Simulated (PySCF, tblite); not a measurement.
# C₃H₆BNO₂: geometry, infrared bands and NMR shifts

What infrared bands and NMR shifts should C₃H₆BNO₂ (`C[C@H](C#N)B(O)O`) show?

Computed with tblite 0.8.0 and PySCF 2.14.0, with density-fitted response routines of our own, on a single molecule in the gas phase. Atoms count from 0, in the outputs and in this text.

## 1. Starting geometry

13 atoms, charge 0, multiplicity 1; geometry from: force field or distance geometry start.

Bonds of the start (Å): C0–C1 1.48, C1–C2 1.46, C2–N3 1.16, C1–B4 1.59, B4–O5 1.47, B4–O6 1.47, C0–H7 1.12, C0–H8 1.12, C0–H9 1.11, C1–H10 1.13, O5–H11 1.00, O6–H12 0.98.

## 2. Optimising the geometry with GFN2-xTB

The job: settings as JSON, then the geometry in Å.

```
{"job": {"kind": "relax", "xc": "GFN2-xTB", "basis": "xTB"}, "charge": 0, "multiplicity": 1}
C     -1.552100    -0.540800    -0.268600
C     -0.393600     0.165000     0.327300
C     -0.221600     1.532000    -0.140900
N     -0.106700     2.619100    -0.541500
B      0.965900    -0.656800     0.226200
O      1.957700    -0.321400     1.254500
O      1.507400    -1.150300    -1.045200
H     -2.427600     0.154700    -0.155700
H     -1.815000    -1.424600     0.370600
H     -1.411300    -0.847100    -1.326600
H     -0.597300     0.210000     1.433900
H      2.065300     0.669400     1.283600
H      2.024500    -0.408600    -1.435300
```

Started as:

```console
$ OMP_NUM_THREADS=1 python probes_run.py task.json out
```

One launch serves the whole session: the jobs run in the order shown.

What it wrote:

```text
step      E/eV     max force
  0    -591.83608    3.967
  1    -592.17134    7.159
  2    -592.20043    4.399
  3    -592.52345    1.318
  4    -592.59749    0.785
  5    -592.73569    1.674
  6    -592.84817    1.554
  7    -592.98842    1.608
  8    -593.15177    1.683
  9    -593.34579    2.186
 10    -593.38691    1.638
 11    -593.45934    0.702
 12    -593.48268    0.487
 13    -593.50532    0.449
 14    -593.52619    0.527
 15    -593.53898    0.347
 16    -593.55067    0.236
 17    -593.55806    0.205
 18    -593.56388    0.216
 19    -593.56900    0.196
 20    -593.57518    0.199
 21    -593.58216    0.215
 22    -593.58870    0.221
 23    -593.59421    0.188
 24    -593.59952    0.200
 25    -593.60664    0.229
 26    -593.61545    0.259
 27    -593.62172    0.267
 28    -593.62561    0.203
 29    -593.62866    0.163
 30    -593.63198    0.203
 31    -593.63462    0.179
 32    -593.63613    0.107
 33    -593.63694    0.086
 34    -593.63760    0.081
 35    -593.63848    0.085
 36    -593.63930    0.059
 37    -593.63973    0.044
 38    -593.64001    0.043
 39    -593.64033    0.047
 40    -593.64076    0.059
 41    -593.64123    0.068
 42    -593.64161    0.071
 43    -593.64196    0.065
 44    -593.64238    0.054
 45    -593.64289    0.077
 46    -593.64334    0.048
 47    -593.64365    0.054
 48    -593.64388    0.038
 49    -593.64411    0.038
 50    -593.64434    0.057
 51    -593.64453    0.052
 52    -593.64469    0.035
 53    -593.64484    0.033
 54    -593.64500    0.045
 55    -593.64515    0.052
 56    -593.64530    0.047
 57    -593.64549    0.037
 58    -593.64575    0.051
 59    -593.64611    0.092
 60    -593.64652    0.102
 61    -593.64690    0.070
 62    -593.64723    0.045
 63    -593.64757    0.081
 64    -593.64797    0.118
 65    -593.64833    0.103
 66    -593.64854    0.044
 67    -593.64864    0.033
 68    -593.64872    0.049
 69    -593.64884    0.088
 70    -593.64901    0.093
 71    -593.64924    0.060
 72    -593.64941    0.034
 73    -593.64954    0.051
 74    -593.64971    0.052
 75    -593.64987    0.036
 76    -593.64998    0.020
 77    -593.65004    0.018
 78    -593.65010    0.022
 79    -593.65019    0.031
 80    -593.65033    0.033
 81    -593.65049    0.035
 82    -593.65064    0.040
 83    -593.65077    0.041
 84    -593.65094    0.048
 85    -593.65125    0.065
 86    -593.65182    0.084
 87    -593.65250    0.087
 88    -593.65313    0.076
 89    -593.65372    0.091
 90    -593.65445    0.077
 91    -593.65507    0.076
 92    -593.65570    0.075
 93    -593.65600    0.054
 94    -593.65659    0.057
 95    -593.65735    0.091
 96    -593.65904    0.128
 97    -593.65884    0.304
 98    -593.66458    0.336
 99    -593.66736    0.421
100    -593.66888    0.307
101    -593.66245    0.602
102    -593.67367    0.174
103    -593.65237    0.919
104    -593.67739    0.204
105    -593.67873    0.115
106    -593.68084    0.342
107    -593.68131    0.378
108    -593.68430    0.340
109    -593.67986    0.567
110    -593.68675    0.088
111    -593.68758    0.093
112    -593.68945    0.185
113    -593.69174    0.216
114    -593.69340    0.128
115    -593.69476    0.127
116    -593.69673    0.123
117    -593.69837    0.145
118    -593.69906    0.059
119    -593.69942    0.072
120    -593.69983    0.067
121    -593.70005    0.070
122    -593.70027    0.060
123    -593.70045    0.055
124    -593.70064    0.058
125    -593.70089    0.057
126    -593.70127    0.063
127    -593.70166    0.052
128    -593.70204    0.080
129    -593.70235    0.050
130    -593.70282    0.061
131    -593.70336    0.056
132    -593.70381    0.051
133    -593.70426    0.056
134    -593.70456    0.039
135    -593.70480    0.062
136    -593.70497    0.048
137    -593.70516    0.059
138    -593.70535    0.048
139    -593.70552    0.053
140    -593.70567    0.027
141    -593.70576    0.030
142    -593.70584    0.031
143    -593.70587    0.023
144    -593.70588    0.020
145    -593.70589    0.013
146    -593.70590    0.011
147    -593.70591    0.007
```

The steps of the relaxation: (not every step is listed)

| step | energy from step 0 (eV) | largest force (eV/Å) |
| --- | --- | --- |
| 0 | 0.0000 | 3.9675 |
| 1 | -0.3353 | 7.1590 |
| 2 | -0.3643 | 4.3991 |
| 3 | -0.6874 | 1.3183 |
| 4 | -0.7614 | 0.7853 |
| 5 | -0.8996 | 1.6740 |
| 6 | -1.0121 | 1.5541 |
| 7 | -1.1523 | 1.6077 |
| 8 | -1.3157 | 1.6832 |
| 21 | -1.7461 | 0.2145 |
| 34 | -1.8015 | 0.0810 |
| 47 | -1.8076 | 0.0542 |
| 60 | -1.8104 | 0.1020 |
| 73 | -1.8135 | 0.0506 |
| 86 | -1.8157 | 0.0841 |
| 99 | -1.8313 | 0.4209 |
| 112 | -1.8534 | 0.1849 |
| 125 | -1.8648 | 0.0574 |
| 138 | -1.8693 | 0.0479 |
| 142 | -1.8698 | 0.0310 |
| 143 | -1.8698 | 0.0226 |
| 144 | -1.8698 | 0.0199 |
| 145 | -1.8698 | 0.0127 |
| 146 | -1.8698 | 0.0112 |
| 147 | -1.8698 | 0.0068 |

Close pairs (by a distance rule), those that changed most:

| bond | before (Å) | after (Å) | change (Å) |
| --- | --- | --- | --- |
| B4–O6 | 1.467 | 1.343 | -0.124 |
| B4–O5 | 1.468 | 1.351 | -0.116 |
| C0–C1 | 1.482 | 1.539 | +0.058 |
| O5–H11 | 0.997 | 0.958 | -0.039 |
| C1–B4 | 1.592 | 1.628 | +0.036 |
| C0–H8 | 1.122 | 1.086 | -0.036 |
| C0–H7 | 1.124 | 1.088 | -0.035 |
| C1–H10 | 1.126 | 1.096 | -0.030 |

The end geometry stands in the next job.

## 3. Vibrational analysis with GFN2-xTB

The job: settings as JSON, then the geometry in Å.

```
{"job": {"kind": "ir", "xc": "GFN2-xTB", "basis": "xTB"}, "charge": 0, "multiplicity": 1}
C     -1.465173    -0.337862    -0.566146
C     -0.430461     0.124986     0.475344
C     -0.428106     1.556769     0.571659
N     -0.353484     2.699234     0.616269
B      1.067522    -0.407842     0.124936
O      2.123882     0.406800    -0.090953
O      1.236816    -1.738649     0.052615
H     -2.467061    -0.021979    -0.281370
H     -1.439670    -1.421623    -0.636525
H     -1.233876     0.080387    -1.543388
H     -0.721682    -0.274476     1.453381
H      1.978418     1.351769    -0.032441
H      2.128487    -2.017028    -0.161109
```

What it wrote:

```text
mode    cm-1     km/mol
  1      27.0      4.82
  2     116.3      9.75
  3     188.6      0.64
  4     198.0      2.81
  5     200.3      1.65
  6     330.5      2.11
  7     385.7     18.38
  8     488.5      1.76
  9     540.7     11.20
 10     575.3     17.79
 11     596.8     26.29
 12     637.9    332.68
 13     715.4     39.56
 14     918.7      9.93
 15     952.8    115.65
 16     964.4    198.51
 17    1001.2     31.84
 18    1074.2      7.36
 19    1086.6      2.92
 20    1178.0     18.80
 21    1228.5    401.06
 22    1258.8      6.55
 23    1320.9    408.87
 24    1402.5      1.64
 25    1491.2      4.55
 26    1496.2      6.42
 27    2394.6    248.10
 28    2927.9     16.69
 29    3024.9     31.80
 30    3038.4     25.48
 31    3054.1     17.92
 32    3607.2     15.61
 33    3608.7     36.72
```

Which atoms move in the most intense modes:

| cm⁻¹ | km/mol | atoms |
| --- | --- | --- |
| 638 | 332.7 | H12 56 %, B4 15 % |
| 715 | 39.6 | C1 37 %, O5 15 %, B4 12 % |
| 953 | 115.7 | H12 62 %, O6 16 %, O5 14 % |
| 964 | 198.5 | H11 72 %, O6 14 % |
| 1228 | 401.1 | B4 57 %, O5 15 %, C1 11 % |
| 1321 | 408.9 | B4 66 %, O6 15 % |
| 2395 | 248.1 | C2 60 %, N3 39 % |
| 3609 | 36.7 | H12 58 %, H11 36 % |

## 4. Shielding tensors: PBE0/pcSseg-1

Same as in step 3 but for these lines:

```diff
@@ -1,2 +1,2 @@
-{"job": {"kind": "ir", "xc": "GFN2-xTB", "basis": "xTB"}, "charge": 0, "multiplicity": 1}
+{"job": {"kind": "nmr", "xc": "PBE0", "basis": "pcSseg-1"}, "charge": 0, "multiplicity": 1}
 C     -1.465173    -0.337862    -0.566146
```

With the program's defaults for keys left out, this is: GIAO PBE0/pcSseg-1 NMR shielding, non-relativistic, gas phase.

What it wrote:

```text
coarse grid: 11304 points
cycle   1  E = -347.4398584543  dE =  9.751e-01  |g| = 9.135e-01  |ddm| = 3.176e+00
cycle   2  E = -347.2121562231  dE =  2.277e-01  |g| = 1.430e+00  |ddm| = 1.572e+00
cycle   3  E = -347.5803227077  dE = -3.682e-01  |g| = 2.692e-01  |ddm| = 1.058e+00
cycle   4  E = -347.5949506834  dE = -1.463e-02  |g| = 7.860e-02  |ddm| = 2.154e-01
cycle   5  E = -347.5961560427  dE = -1.205e-03  |g| = 1.703e-02  |ddm| = 6.497e-02
cycle   6  E = -347.5962200083  dE = -6.397e-05  |g| = 3.710e-03  |ddm| = 1.523e-02
cycle   7  E = -347.5962229371  dE = -2.929e-06  |g| = 1.029e-03  |ddm| = 3.152e-03
final grid: 110472 points
cycle   8  E = -347.6544651383  dE = -3.893e-05  |g| = 9.663e-03  |ddm| = 2.466e-02
cycle   9  E = -347.6544515389  dE =  1.360e-05  |g| = 1.300e-02  |ddm| = 1.487e-02
cycle  10  E = -347.6544843819  dE = -3.284e-05  |g| = 1.062e-03  |ddm| = 8.182e-03
cycle  11  E = -347.6544845741  dE = -1.922e-07  |g| = 3.818e-04  |ddm| = 9.146e-04
cycle  12  E = -347.6544845954  dE = -2.133e-08  |g| = 2.015e-04  |ddm| = 3.505e-04
cycle  13  E = -347.6544846039  dE = -8.453e-09  |g| = 4.806e-05  |ddm| = 1.487e-04
cycle  14  E = -347.6544846043  dE = -4.500e-10  |g| = 1.182e-05  |ddm| = 3.981e-05
converged SCF energy = -347.6544846043

GIAO shielding tensors (ppm)
atom      isotropic    diamagn.    paramagn.     s11        s22        s33       span
  0 C      171.047     246.151     -75.104    157.843    168.345    186.952     29.109
  1 C      174.641     254.243     -79.601    163.499    172.776    187.649     24.150
  2 C       57.934     262.911    -204.977    -63.706    -56.464    293.972    357.679
  3 N      -26.681     341.521    -368.202   -190.399   -185.187    295.543    485.943
  4 B       73.925     193.218    -119.292     62.243     64.393     95.140     32.898
  5 O      208.284     387.975    -179.691     88.907    252.848    283.096    194.189
  6 O      223.624     386.607    -162.983    120.258    261.474    289.139    168.881
  7 H       30.197      28.840       1.357     25.662     28.002     36.927     11.265
  8 H       30.257      29.633       0.625     25.100     28.873     36.799     11.699
  9 H       30.519      30.163       0.356     26.641     28.752     36.164      9.523
 10 H       29.760      30.629      -0.869     25.782     28.124     35.374      9.592
 11 H       26.162      32.732      -6.570     19.161     24.959     34.367     15.206
 12 H       27.331      29.589      -2.258     21.276     22.760     37.957     16.681
```

Run time: 31 s. Hardware: 1 thread of Arm Neoverse N1, shared host; peak memory 0.71 GiB.

Shifts follow as δ = σ(reference) − σ, with reference shieldings (ppm) from runs at the same level and on the same kind of geometry: 1H TMS 31.72, 13C TMS 186.9, 15N NH3 267.7, 17O H2O 336.1, 11B BF3·OEt2 100.1. The references are single molecules in the gas phase, so shifts against H2O, NH3, PH3, H3PO4 or CFCl3 are not on the usual liquid scales and can be off by tens of ppm. Atoms listed in one row are averaged.

| atoms | environment | σ (ppm) | δ (ppm) | δ scaled to CDCl3 |
| --- | --- | --- | --- | --- |
| C2 | nitrile carbon | 57.9 | 129.0 | 124.0 |
| C0 | methyl carbon | 171.0 | 15.9 | 13.6 |
| C1 | sp3 CH bonded to B, α to a nitrile | 174.6 | 12.3 | 10.1 |
| H11, H12 | hydrogen on an oxygen bonded to B | 26.75 | 4.97 | – |
| H10 | hydrogen on an sp3 CH bonded to B, α to a nitrile | 29.76 | 1.96 | 1.95 |
| H7, H8, H9 | hydrogen on a methyl carbon | 30.32 | 1.39 | 1.42 |
| N3 | nitrile nitrogen | -26.7 | 294.4 | – |
| B4 | boron bonded to C, 2 O | 73.9 | 26.1 | – |
| O5, O6 | oxygen bonded to B, H | 216.0 | 120.1 | – |

The scaled column applies a straight-line fit of computed shieldings to shifts measured in CDCl3 (root-mean-square error 0.16 ppm for H, 1.9 ppm for C).

The run also stored atomic charges by several schemes (e):

| atoms | Mulliken | IAO | Hirshfeld | ESP fit |
| --- | --- | --- | --- | --- |
| C0 | -0.23 | -0.40 | -0.10 | -0.26 |
| C1 | -0.51 | -0.31 | -0.07 | 0.14 |
| C2 | 0.07 | 0.14 | 0.08 | 0.20 |
| N3 | -0.26 | -0.28 | -0.24 | -0.46 |
| B4 | 0.62 | 0.53 | 0.26 | 0.51 |
| O5, O6 | -0.40 | -0.54 | -0.25 | -0.67 |

Mayer bond orders: C0–C1 1.03, C1–C2 1.01, C2–N3 3.04, C1–B4 0.81, B4–O5 1.28, B4–O6 1.27.

## 5. Outcome

| quantity | value |
| --- | --- |
| strongest single infrared mode (GFN2-xTB) | 1321 cm⁻¹, 409 km/mol |
| zero-point energy (GFN2-xTB) | 60.1 kcal/mol |
| 13C shifts against TMS (PBE0/pcSseg-1) | 129.0, 15.9, 12.3 ppm |
| 1H shifts against TMS (PBE0/pcSseg-1, means over atoms taken as alike) | 4.97, 1.96, 1.39 ppm |
| 15N shifts against NH3 (PBE0/pcSseg-1) | 294.4 ppm |
| 11B shifts against BF3·OEt2 (PBE0/pcSseg-1) | 26.1 ppm |
| 17O shifts against H2O (PBE0/pcSseg-1, means over atoms taken as alike) | 120.1 ppm |

In words: The optimisation took 147 steps and gained 1.870 eV; among the close pairs (by a distance rule), B4–O6 changed most, from 1.467 to 1.343 Å. All 33 modes are real, so the xTB geometry is a minimum. The strongest single mode, at 1321 cm⁻¹, moves mainly B4. GFN2-xTB is a fitted tight-binding method: band positions and strengths are rough. Its intensities can rank the bands wrongly. At PBE0/pcSseg-1: The largest span, 486 ppm, is at N3, where the paramagnetic term is -368 ppm.
